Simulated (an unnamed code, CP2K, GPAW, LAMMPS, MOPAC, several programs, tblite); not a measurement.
# What cheap methods get right for GaN, part 2 of 3

Aim: run GaN through methods of unlike cost and see what each gets.

Several programs; a static lattice, no spin polarisation. The steps go on from the part before.

## (5) PBE/single-zeta (small basis, GPAW 26.7.0)

A small atomic basis brings errors of its own in gap and pressure, and the grid adds noise to the pressure.

run.py

```python
import json
from ase import Atoms
from gpaw import GPAW, PW, FermiDirac

atoms = Atoms(['Ga', 'Ga', 'N', 'N'],
              cell=[[3.300035, 0.0, 0.0], [-1.650017, 2.857914, 0.0], [0.0, 0.0, 4.755875]],
              scaled_positions=[[0.333333, 0.666667, 0.25], [0.666667, 0.333333, 0.75], [0.666667, 0.333333, 0.25], [0.333333, 0.666667, 0.75]],
              pbc=True)
calc = GPAW(mode='lcao', basis='sz(dzp)', h=0.2, xc='PBE', kpts={'size': (6, 6, 4), 'gamma': True},
            occupations=FermiDirac(0.02), maxiter=100, legacy_gpaw=True, txt='gpaw.txt')
atoms.calc = calc
res = {'energy': atoms.get_potential_energy(force_consistent=True)}
res['electrons'] = calc.get_number_of_electrons()
res['k'] = calc.get_ibz_k_points().tolist()
res['levels'] = [calc.get_eigenvalues(kpt=i).tolist() for i in range(len(res['k']))]
points = [[0.0, 0.0, 0.0], [0.5, 0.0, 0.0], [0.333333, 0.333333, 0.0], [0.0, 0.0, 0.5], [0.5, 0.0, 0.5], [0.333333, 0.333333, 0.5]]
bands = calc.fixed_density(kpts=points, symmetry='off', txt='bands.txt')
res['points'] = [bands.get_eigenvalues(kpt=i).tolist() for i in range(len(points))]
json.dump(res, open('results.json', 'w'))
print('free energy (eV):', round(res['energy'], 5))
```

Run with:

```console
$ python run.py
```

What it wrote (excerpt; [...] marks lines left out):

```text
[...]
    cutoffs:
[...]
  Total Charge: 0.000000
[...]
Number of atoms: 4
[...]
Number of bands in calculation: 14
Number of valence electrons: 16
[...]
iter:   1   -23.545367        c
[...]
iter:   8   -20.657223c       c -5.04c
Converged after 8 iterations.
Dipole moment: (0.216258, 0.374571, 0.318901) |e|*Ang
Energy contributions relative to reference atoms: (reference = -108732.786066)
Kinetic:       +102.364932
Potential:      -88.804401
External:        +0.000000
XC:             -35.341247
Entropy (-ST):   -0.000000
Local:           +1.123494
SIC:             +0.000000
--------------------------
Free energy:    -20.657223
Extrapolated:   -20.657223
[...]
 Kpt  Band  Eigenvalues  Occupancy
  0     6      6.65514    2.00000
  0     7      7.86231    2.00000
  0     8      9.24677    0.00000
  0     9      9.99635    0.00000
  1     6      6.45648    2.00000
  1     7      6.46528    2.00000
  1     8     10.42989    0.00000
  1     9     10.74424    0.00000
Fermi level: 8.45004
Gap: 1.384 eV
Transition (v -> c):
  (s=0, k=0, n=7, [0.00, 0.00, 0.00]) -> (s=0, k=0, n=8, [0.00, 0.00, 0.00])
No difference between direct/indirect transitions
free energy (eV): -20.65722
```

Gap 1.38 eV.

## (6) PBE/SZV (small basis, CP2K 2026.2)

run.inp

```
&GLOBAL
 PROJECT run
 RUN_TYPE ENERGY_FORCE
 PRINT_LEVEL LOW
&END GLOBAL
&FORCE_EVAL
 METHOD QS
 STRESS_TENSOR ANALYTICAL
 &DFT
  BASIS_SET_FILE_NAME BASIS_MOLOPT
  POTENTIAL_FILE_NAME GTH_POTENTIALS
  &QS
   EXTRAPOLATION USE_GUESS
  &END QS
  &MGRID
   CUTOFF 500
   REL_CUTOFF 50
  &END MGRID
  &XC
   &XC_FUNCTIONAL PBE
   &END XC_FUNCTIONAL
  &END XC
  &KPOINTS
   SCHEME MONKHORST-PACK 5 5 5
   SYMMETRY F
   FULL_GRID F
  &END KPOINTS
  &SCF
   ADDED_MOS 10
   EPS_SCF 1e-6
   MAX_SCF 80
   &DIAGONALIZATION
   &END DIAGONALIZATION
   &MIXING
    METHOD BROYDEN_MIXING
    ALPHA 0.3
   &END MIXING
   &SMEAR
    METHOD FERMI_DIRAC
    ELECTRONIC_TEMPERATURE [K] 232
   &END SMEAR
   &PRINT
    &ITERATION_INFO
    &END ITERATION_INFO
   &END PRINT
  &END SCF
  &PRINT
   &BAND_STRUCTURE
    FILE_NAME bands.bs
    ADDED_MOS 6
    &KPOINT_SET
     UNITS B_VECTOR
     SPECIAL_POINT 0.00000000 0.00000000 0.00000000
     NPOINTS 0
    &END KPOINT_SET
    &KPOINT_SET
     UNITS B_VECTOR
     SPECIAL_POINT 0.50000000 0.00000000 0.00000000
     NPOINTS 0
    &END KPOINT_SET
    &KPOINT_SET
     UNITS B_VECTOR
     SPECIAL_POINT 0.33333333 0.33333333 0.00000000
     NPOINTS 0
    &END KPOINT_SET
    &KPOINT_SET
     UNITS B_VECTOR
     SPECIAL_POINT 0.00000000 0.00000000 0.50000000
     NPOINTS 0
    &END KPOINT_SET
    &KPOINT_SET
     UNITS B_VECTOR
     SPECIAL_POINT 0.50000000 0.00000000 0.50000000
     NPOINTS 0
    &END KPOINT_SET
    &KPOINT_SET
     UNITS B_VECTOR
     SPECIAL_POINT 0.33333333 0.33333333 0.50000000
     NPOINTS 0
    &END KPOINT_SET
    &KPOINT_SET
     UNITS B_VECTOR
     SPECIAL_POINT 0.25000000 0.00000000 0.00000000
     NPOINTS 0
    &END KPOINT_SET
    &KPOINT_SET
     UNITS B_VECTOR
     SPECIAL_POINT 0.00000000 0.25000000 0.00000000
     NPOINTS 0
    &END KPOINT_SET
    &KPOINT_SET
     UNITS B_VECTOR
     SPECIAL_POINT 0.00000000 0.00000000 0.25000000
     NPOINTS 0
    &END KPOINT_SET
    &KPOINT_SET
     UNITS B_VECTOR
     SPECIAL_POINT 0.25000000 0.25000000 0.00000000
     NPOINTS 0
    &END KPOINT_SET
    &KPOINT_SET
     UNITS B_VECTOR
     SPECIAL_POINT 0.25000000 0.00000000 0.25000000
     NPOINTS 0
    &END KPOINT_SET
    &KPOINT_SET
     UNITS B_VECTOR
     SPECIAL_POINT 0.00000000 0.25000000 0.25000000
     NPOINTS 0
    &END KPOINT_SET
    &KPOINT_SET
     UNITS B_VECTOR
     SPECIAL_POINT 0.25000000 0.25000000 0.25000000
     NPOINTS 0
    &END KPOINT_SET
   &END BAND_STRUCTURE
  &END PRINT
 &END DFT
 &SUBSYS
  &CELL
   A 3.30003483 0.00000000 0.00000000
   B -1.65001741 2.85791399 0.00000000
   C 0.00000000 0.00000000 4.75587468
  &END CELL
  &COORD
   SCALED
   Ga 0.33333333 0.66666667 0.25000000
   Ga 0.66666667 0.33333333 0.75000000
   N 0.66666667 0.33333333 0.25000000
   N 0.33333333 0.66666667 0.75000000
  &END COORD
  &KIND Ga
   BASIS_SET SZV-MOLOPT-SR-GTH
   POTENTIAL GTH-PBE
  &END KIND
  &KIND N
   BASIS_SET SZV-MOLOPT-SR-GTH
   POTENTIAL GTH-PBE
  &END KIND
 &END SUBSYS
 &PRINT
  &STRESS_TENSOR
  &END STRESS_TENSOR
  &FORCES
  &END FORCES
 &END PRINT
&END FORCE_EVAL
```

Run with:

```console
$ cp2k.psmp -i run.inp
```

What it wrote:

```text
yqdlxw

 CP2K| version string:                                       CP2K version 2026.2
 CP2K|            -lib tblite libvori libbqb
 CP2K| Input file name                                                   run.inp

 GLOBAL| Force Environment number                                              1
 GLOBAL| Cholesky decomposition library                                ScaLAPACK
 GLOBAL| Direct generalized diagonalization requested                          F
 GLOBAL| Matrix multiplication library                                 ScaLAPACK

 GENERATE|  Preliminary Number of Bonds generated:                             0
 GENERATE|  Achieved consistency in connectivity generation.

 *******************************************************************************
 *******************************************************************************
 **                                                                           **
 **     #####                         ##              ##                      **
 **    ##   ##            ##          ##              ##                      **
 **   ##     ##                       ##            ######                    **
 **   ##     ##  ##   ##  ##   #####  ##  ##   ####   ##    #####    #####    **
 **   ##     ##  ##   ##  ##  ##      ## ##   ##      ##   ##   ##  ##   ##   **
 **   ##  ## ##  ##   ##  ##  ##      ####     ###    ##   ######   ######    **
 **    ##  ###   ##   ##  ##  ##      ## ##      ##   ##   ##       ##        **
 **     #######   #####   ##   #####  ##  ##  ####    ##    #####   ##        **
 **           ##                                                    ##        **
 **                                                                           **
 **                                                ... make the atoms dance   **
 **                                                                           **
 **                      J. Chem. Phys. 152, 194103 (2020)                    **
 **                                                                           **
 *******************************************************************************

 *** available. The full set of unoccupied MOs will be used. Use           ***
 *** 'ADDED_MOS -1' to always use all available MOs and to get rid of this ***
 *** warning.                                                              ***

 TOTAL NUMBERS AND MAXIMUM NUMBERS

  Total number of            - Atomic kinds:                                   2
                             - Atoms:                                          4
                             - Shell sets:                                     4
                             - Shells:                                        10
                             - Primitive Cartesian functions:                 22
                             - Cartesian basis functions:                     28
                             - Spherical basis functions:                     26

  Maximum angular momentum of- Orbital basis functions:                        2
                             - Local part of the GTH pseudopotential:          2
                             - Non-local part of the GTH pseudopotential:      4

[... 47 lines left out ...]
  *** SCF run converged in    10 steps ***
[... 8 lines left out ...]
  Core Hamiltonian energy:                                     74.40558870771315
  Hartree energy:                                              26.67905144326510
  Exchange-correlation energy:                                -25.76330415148568
  Electronic entropic energy:                                  -0.00000000000000
  Fermi energy:                                                 0.32605416779118
[... 1 line left out ...]
  Total energy:                                              -168.96773761622751
  Total energy (extrapolated to T->0):                       -168.96773761622751
[... 42 lines left out ...]
 KPOINTS| Special point     1 not specifi     0.250000     0.250000     0.000000
 KPOINTS| Number of k-points in set   11                                       1
 KPOINTS| In units of b-vector [2pi/Bohr]
 KPOINTS| Special point     1 not specifi     0.250000     0.000000     0.250000
 KPOINTS| Number of k-points in set   12                                       1
 KPOINTS| In units of b-vector [2pi/Bohr]
 KPOINTS| Special point     1 not specifi     0.000000     0.250000     0.250000
 KPOINTS| Number of k-points in set   13                                       1
 KPOINTS| In units of b-vector [2pi/Bohr]
 KPOINTS| Special point     1 not specifi     0.250000     0.250000     0.250000

 ENERGY| Total FORCE_EVAL ( QS ) energy [hartree]           -168.967737700663747

 FORCES| Atomic forces [hartree/bohr]
 FORCES|   Atom     x               y               z               |f|
 FORCES|      1 -2.91971540E-05  1.72706984E-05  5.43490884E-12   3.39227184E-05
 FORCES|      2  2.91971554E-05 -1.72699882E-05 -5.44715948E-12   3.39223580E-05
 FORCES|      3  6.22517551E-05 -3.60734805E-05 -1.96549976E-11   7.19484330E-05
 FORCES|      4 -6.22517564E-05  3.60727785E-05  1.96566118E-11   7.19480821E-05
 FORCES| Sum     4.07224981E-14  8.21098394E-12 -1.06364941E-14
 FORCES| Total atomic force                                       8.21109181E-12

 STRESS| Analytical stress tensor [bar]
 STRESS|                        x                   y                   z
 STRESS|      x        1.60453796738E+05  -8.71732171092E+02  -9.46470141431E-08
 STRESS|      y       -8.71732171092E+02   1.59438145342E+05   5.69177988196E-08
 STRESS|      z       -9.46470141431E-08   5.69177988196E-08   1.26292161323E+05
 STRESS| 1/3 Trace                                             1.48728034468E+05
 STRESS| Determinant                                           3.23076765895E+15

 STRESS| Eigenvectors and eigenvalues of the analytical stress tensor [bar]
 STRESS|                        1                   2                   3
 STRESS| Eigenvalues   1.26292161323E+05   1.58937108355E+05   1.60954833725E+05
 STRESS|      x           0.000000000003      0.498314892075      0.866996117832
 STRESS|      y          -0.000000000002      0.866996117832     -0.498314892075
 STRESS|      z           1.000000000000      0.000000000000     -0.000000000003
```

Gap 1.44 eV; pressure 14.9 GPa.

Further single points at scaled volumes (the reference cell, shape and fractional coordinates held; logs not shown):

```csv
volume (Å³/atom),"energy (meV/atom, from the lowest)"
9.87,302.9
10.54,130.6
11.21,36.6
11.89,0.0
12.56,7.1
```

A third-order Birch-Murnaghan fit gives V₀ = 12.09 Å³ an atom and B₀ = 168 GPa, with shape and fractional coordinates held. 

(Continued in part 3 of 3.)
